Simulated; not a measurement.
# Br- + ClF (BrClF−): an exchange reaction of three atoms

Aim: map the energy of Br- + ClF (the system Br + ClF), charge −1 over two coordinates, and find its wells, ridges and stiffness.

Program: an electronic-structure code. Level of theory: RKS PBE0-D4/def2-SVPD. These are calculated values, not measurements.

### 1 The part Br− alone

The input, input.yaml:

```yaml
crystal:
  periodic: [false, false, false]
  atoms:
    - { symbol: Br, position_ang: [0.0, 0.0, 0.0] }
total_charge: -1
basis:
  gaussian: { orbitals: def2-SVPD }
hamiltonian:
  xc: pbe0
```

On the command line:

```bash
$ dft run input.yaml --threads 1 --pin off --max-ram 2560MiB --backend cpu --events-out ev --progress --plain --runs-dir out
```

Standard output:

```text
Warning: RAYON_NUM_THREADS=1 ignored (pool sized by the plan → 1); use --threads N
Engine: dft, aarch64-unknown-linux-gnu
Functional definition: PBE0
  parameter a = 0.25
  parameter kappa = 0.804
  parameter beta = 0.06672455060314922
  exchange = (1 - a)*pbe_x(kappa = kappa, mu = beta*pi^2/3) + a*exact_x
  correlation = pbe_c(beta = beta)
276 factors; integrals over basis functions are off by at most 5.7e-5 eV
mean field evaluation 1: about -70030.5164 eV, gradient 2.9e1 eV
mean field evaluation 2: about -70030.5257 eV, gradient 3.2e1 eV
mean field evaluation 4: about -70032.1093 eV, gradient 1.9e-1 eV
mean field evaluation 8: about -70032.1111 eV, gradient 3.2e-4 eV
mean field -70032.11113746 eV, -2573.6326148317 hartree, gradient 9.8e-6 eV, S^2 0.000000; 0 other end points of the search recorded, 0 dependent functions left out
reference -70032.11115424 eV, -2573.6326154484 hartree; 18, 18 occupied and 23, 23 virtual orbitals, 276 factors
Total energy: -70032.11115424 eV, -2573.6326154484 hartree
```

Wall time 0.33 s (1 thread of Arm Neoverse V2, shared host); peak memory 0.069 GiB.

### 2 Reference: ClF by itself

The input, input.yaml:

```yaml
crystal:
  periodic: [false, false, false]
  atoms:
    - { symbol: Cl, position_ang: [0.0, 0.0, 0.0] }
    - { symbol: F, position_ang: [1.62, 0.0, 0.0] }
basis:
  gaussian: { orbitals: def2-SVPD }
hamiltonian:
  xc: pbe0
  dispersion: d4
output:
  forces: true
relax:
  f_tol: 0.003
  max_steps: 120
```

On the command line:

```bash
$ dft run input.yaml --threads 1 --pin off --max-ram 2560MiB --backend cpu --events-out ev --progress --plain --runs-dir out
```

Standard output, shortened:

```text
Warning: RAYON_NUM_THREADS=1 ignored (pool sized by the plan → 1); use --threads N
[...]
Functional definition: PBE0
[...]
491 factors; integrals over basis functions are off by at most 4.1e-4 eV
[...]
mean field -15224.61157002 eV, -559.4941555858 hartree, gradient 1.6e-5 eV, S^2 0.000000; 0 other end points of the search recorded, 0 dependent functions left out
[...]
reference -15224.61159952 eV, -559.4941566701 hartree; 13, 13 occupied and 37, 37 virtual orbitals, 491 factors
relax step   1: F+E_penalty+E_count = -15224.62187292 eV  Δ(F+E_penalty+E_count) = +0.000e0 eV  max|allowed force component| = 8.083e-1 eV/Å  Δτ_max = 0.0000 Å  (23 SCF iters, accepted)
[...]
relax step   4: F+E_penalty+E_count = -15224.63188819 eV  Δ(F+E_penalty+E_count) = -3.360e-6 eV  max|allowed force component| = 1.882e-2 eV/Å  Δτ_max = 0.0007 Å  (19 SCF iters, accepted)
[...]
relax step   5: F+E_penalty+E_count = -15224.63189418 eV  Δ(F+E_penalty+E_count) = -5.987e-6 eV  max|allowed force component| = 8.327e-6 eV/Å  Δτ_max = 0.0003 Å  (18 SCF iters, accepted)
491 factors; integrals over basis functions are off by at most 4.3e-4 eV
mean field -15224.62159775 eV, -559.4945240982 hartree, gradient 1.6e-5 eV, S^2 0.000000; 1 other end points of the search recorded, 0 dependent functions left out
[...]
reference -15224.62162739 eV, -559.4945251872 hartree; 13, 13 occupied and 37, 37 virtual orbitals, 491 factors
Total energy: -15224.63192381 eV, -559.4949035740 hartree
Atom 0 at    -0.012697     0.000000    -0.000000 Å, force    -0.000008    -0.000000     0.000000 eV/Å
Atom 1 at     1.632697    -0.000000     0.000000 Å, force     0.000008     0.000000    -0.000000 eV/Å
Dipole moment:    -0.196089    -0.000000    -0.000000 e Å
```

Run time: 3.2 s. Hardware: 1 thread of Arm Neoverse V2, shared host; peak memory 0.088 GiB.

Step by step:

```csv
step,energy from step 1 (eV),largest force component (eV/Å)
1,0.0000,0.8083
2,-0.0064,0.4759
3,-0.0100,0.0236
4,-0.0100,0.0188
5,-0.0100,0.0000
```

The bond:

```
  bond  before (Å)  after (Å)  change (Å)
Cl1–F2       1.620      1.645      +0.025
```

### 3 Plan of the scan

The axes are (1) distance Br1–Cl2: 17 values from 1.776 to 3.376 Å; (2) distance Cl2–F3: 17 values from 1.296 to 2.896 Å.

Nothing else is relaxed (the angle Br1–Cl2–F3 is fixed at 180 degrees). Energies count from Br with charge -1 far from the relaxed ClF (each part in its own basis).

Of the runs on the grid, 3 are shown in the steps below; the others differ only in the two coordinates.

### 4 Point distance Br1–Cl2 = 2.223 Å, distance Cl2–F3 = 1.478 Å

The input, input.yaml:

```yaml
crystal:
  periodic: [false, false, false]
  atoms:
    - { symbol: Br, position_ang: [-2.223, 0.0, 0.0] }
    - { symbol: Cl, position_ang: [0.0, 0.0, 0.0] }
    - { symbol: F, position_ang: [1.478, 0.0, 0.0] }
total_charge: -1
basis:
  gaussian: { orbitals: def2-SVPD }
hamiltonian:
  xc: pbe0
  dispersion: d4
output:
  forces: true
```

On the command line:

```bash
$ dft run input.yaml --threads 1 --pin off --max-ram 2560MiB --backend cpu --events-out ev --progress --plain --runs-dir out
```

Standard output, shortened:

```text
Warning: RAYON_NUM_THREADS=1 ignored (pool sized by the plan → 1); use --threads N
[...]
Functional definition: PBE0
[...]
859 factors; integrals over basis functions are off by at most 8.5e-4 eV
[...]
mean field -85255.78745500 eV, -3133.0924005230 hartree, gradient 4.3e-5 eV, S^2 0.000000; 0 other end points of the search recorded, 0 dependent functions left out
[...]
reference -85255.78748345 eV, -3133.0924015685 hartree; 31, 31 occupied and 60, 60 virtual orbitals, 859 factors
Total energy: -85255.83858108 eV, -3133.0942793716 hartree
Atom 0 at    -2.223000     0.000000     0.000000 Å, force    -4.660797     0.000000     0.000000 eV/Å
Atom 1 at     0.000000     0.000000     0.000000 Å, force    -8.845427    -0.000000    -0.000000 eV/Å
Atom 2 at     1.478000     0.000000     0.000000 Å, force    13.506223     0.000000     0.000000 eV/Å
Dipole moment:     0.167719     0.000000     0.000000 e Å
```

Wall time 2.7 s (1 thread of Arm Neoverse V2, shared host); peak memory 0.17 GiB.

That is 87 kJ/mol from the zero.

### 5 The run at distance Br1–Cl2 = 2.426 Å, distance Cl2–F3 = 1.946 Å

The input, input.yaml:

```yaml
crystal:
  periodic: [false, false, false]
  atoms:
    - { symbol: Br, position_ang: [-2.426, 0.0, 0.0] }
    - { symbol: Cl, position_ang: [0.0, 0.0, 0.0] }
    - { symbol: F, position_ang: [1.946, 0.0, 0.0] }
total_charge: -1
basis:
  gaussian: { orbitals: def2-SVPD }
hamiltonian:
  xc: pbe0
  dispersion: d4
output:
  forces: true
```

On the command line:

```bash
$ dft run input.yaml --threads 1 --pin off --max-ram 2560MiB --backend cpu --events-out ev --progress --plain --runs-dir out
```

Standard output, shortened:

```text
Warning: RAYON_NUM_THREADS=1 ignored (pool sized by the plan → 1); use --threads N
[...]
Functional definition: PBE0
[...]
859 factors; integrals over basis functions are off by at most 5.4e-4 eV
[...]
mean field -85258.27701840 eV, -3133.1838902905 hartree, gradient 1.8e-5 eV, S^2 0.000000; 0 other end points of the search recorded, 0 dependent functions left out
[...]
reference -85258.27704872 eV, -3133.1838914047 hartree; 31, 31 occupied and 60, 60 virtual orbitals, 859 factors
Total energy: -85258.32376118 eV, -3133.1856080559 hartree
Atom 0 at    -2.426000     0.000000     0.000000 Å, force    -0.121126    -0.000000    -0.000000 eV/Å
Atom 1 at     0.000000     0.000000     0.000000 Å, force     0.294268     0.000000    -0.000000 eV/Å
Atom 2 at     1.946000     0.000000     0.000000 Å, force    -0.173142     0.000000     0.000000 eV/Å
Dipole moment:    -0.857849    -0.000000     0.000000 e Å
```

Wall time 2.3 s (1 thread of Arm Neoverse V2, shared host); peak memory 0.17 GiB.

On the map this point reads −153 kJ/mol.

### 6 The run at distance Br1–Cl2 = 2.040 Å, distance Cl2–F3 = 2.164 Å

The input, input.yaml:

```yaml
crystal:
  periodic: [false, false, false]
  atoms:
    - { symbol: Br, position_ang: [-2.04, 0.0, 0.0] }
    - { symbol: Cl, position_ang: [0.0, 0.0, 0.0] }
    - { symbol: F, position_ang: [2.164, 0.0, 0.0] }
total_charge: -1
basis:
  gaussian: { orbitals: def2-SVPD }
hamiltonian:
  xc: pbe0
  dispersion: d4
output:
  forces: true
```

On the command line:

```bash
$ dft run input.yaml --threads 1 --pin off --max-ram 2560MiB --backend cpu --events-out ev --progress --plain --runs-dir out
```

Standard output, shortened:

```text
Warning: RAYON_NUM_THREADS=1 ignored (pool sized by the plan → 1); use --threads N
[...]
Functional definition: PBE0
[...]
859 factors; integrals over basis functions are off by at most 7.0e-4 eV
[...]
mean field -85257.44044816 eV, -3133.1531469013 hartree, gradient 7.6e-5 eV, S^2 0.000000; 0 other end points of the search recorded, 0 dependent functions left out
[...]
reference -85257.44047763 eV, -3133.1531479840 hartree; 31, 31 occupied and 60, 60 virtual orbitals, 859 factors
Total energy: -85257.48878341 eV, -3133.1549231890 hartree
Atom 0 at    -2.040000     0.000000     0.000000 Å, force    -5.230197    -0.000000    -0.000000 eV/Å
Atom 1 at     0.000000     0.000000     0.000000 Å, force     5.453960    -0.000000     0.000000 eV/Å
Atom 2 at     2.164000     0.000000     0.000000 Å, force    -0.223763     0.000000    -0.000000 eV/Å
Dipole moment:    -1.661209    -0.000000     0.000000 e Å
```

Wall time 2.4 s (1 thread of Arm Neoverse V2, shared host); peak memory 0.17 GiB.

That is −72 kJ/mol from the zero.

### 7 The map

289 points were computed. Energies in kJ/mol, from Br with charge -1 far from the relaxed ClF (each part in its own basis); the table lists every other line.

```tsv
distance Cl2–F3 (Å) ↓, distance Br1–Cl2 (Å) →	1.776	1.883	2.040	2.223	2.426	2.644	2.877	3.121	3.376
2.896	220	80	−20	−55	−47	−16	24	63	98
2.641	209	66	−40	−79	−74	−46	−8	30	64
2.397	201	53	−59	−106	−106	−82	−47	−11	21
2.164	204	50	−72	−128	−137	−118	−88	−55	−26
1.946	235	71	−64	−132	−153	−143	−120	−92	−66
1.743	315	139	−14	−100	−135	−139	−125	−105	−85
1.560	472	281	107	0	−54	−72	−71	−60	−48
1.403	733	527	333	206	135	103	93	94	100
1.296	1035	820	614	475	394	353	336	333	335
```

The largest force on an atom (eV/Å) at each point:

```
distance Cl2–F3 (Å) ↓, distance Br1–Cl2 (Å) →  1.776  1.883  2.040  2.223  2.426  2.644  2.877  3.121  3.376
                                        2.896   18.1   10.7    4.6    1.4    1.1    1.7    1.8    1.6    1.2
                                        2.641   18.3   11.0    5.0    1.8    1.3    1.6    1.7    1.6    1.6
                                        2.397   18.5   11.3    5.4    2.2    1.4    1.6    1.8    1.9    2.0
                                        2.164   18.9   11.5    5.5    2.3    1.2    1.5    1.8    2.0    2.1
                                        1.946   19.8   12.4    6.1    2.2    0.3    0.8    1.2    1.4    1.6
                                        1.743   21.0   13.7    7.1    3.2    2.3    1.9    1.7    1.3    0.8
                                        1.560   22.5   15.1   10.2    8.9    7.8    6.8    6.4    6.0    5.5
                                        1.403   23.9   22.2   21.0   19.7   18.6   17.7   17.0   16.7   16.3
                                        1.296   36.5   35.9   34.8   33.8   32.8   32.1   31.5   31.1   30.9
```

### 8 Outcome

```
                       quantity                                                                                                                                                   value
                   lowest point                                                                                      distance Br1–Cl2 = 2.426 Å, distance Cl2–F3 = 1.946 Å, −153 kJ/mol
         highest computed point                                                                     distance Br1–Cl2 = 1.776 Å, distance Cl2–F3 = 1.296 Å, 1187 kJ/mol above the lowest
largest force on an atom (eV/Å)  0.3 at distance Br1–Cl2 = 2.426 Å, distance Cl2–F3 = 1.946 Å to 36.5 at distance Br1–Cl2 = 1.776 Å, distance Cl2–F3 = 1.296 Å; 0.3 at the lowest point
        time for the whole task                                                                                                                         18 min on 1 thread, shared host
```

**Reading.** The lowest computed point is at distance Br1–Cl2 = 2.426 Å, distance Cl2–F3 = 1.946 Å, −153 kJ/mol from Br with charge -1 far from the relaxed ClF (each part in its own basis). It is the only kind of minimum in the scanned range. The highest computed point, distance Br1–Cl2 = 1.776 Å, distance Cl2–F3 = 1.296 Å, lies 1187 kJ/mol above the lowest. Round the minimum the valley is somewhat tilted: raising distance Br1–Cl2 shifts the best value of distance Cl2–F3 downwards (coupling k₁₂/√(k₁₁k₂₂) about 0.4). 
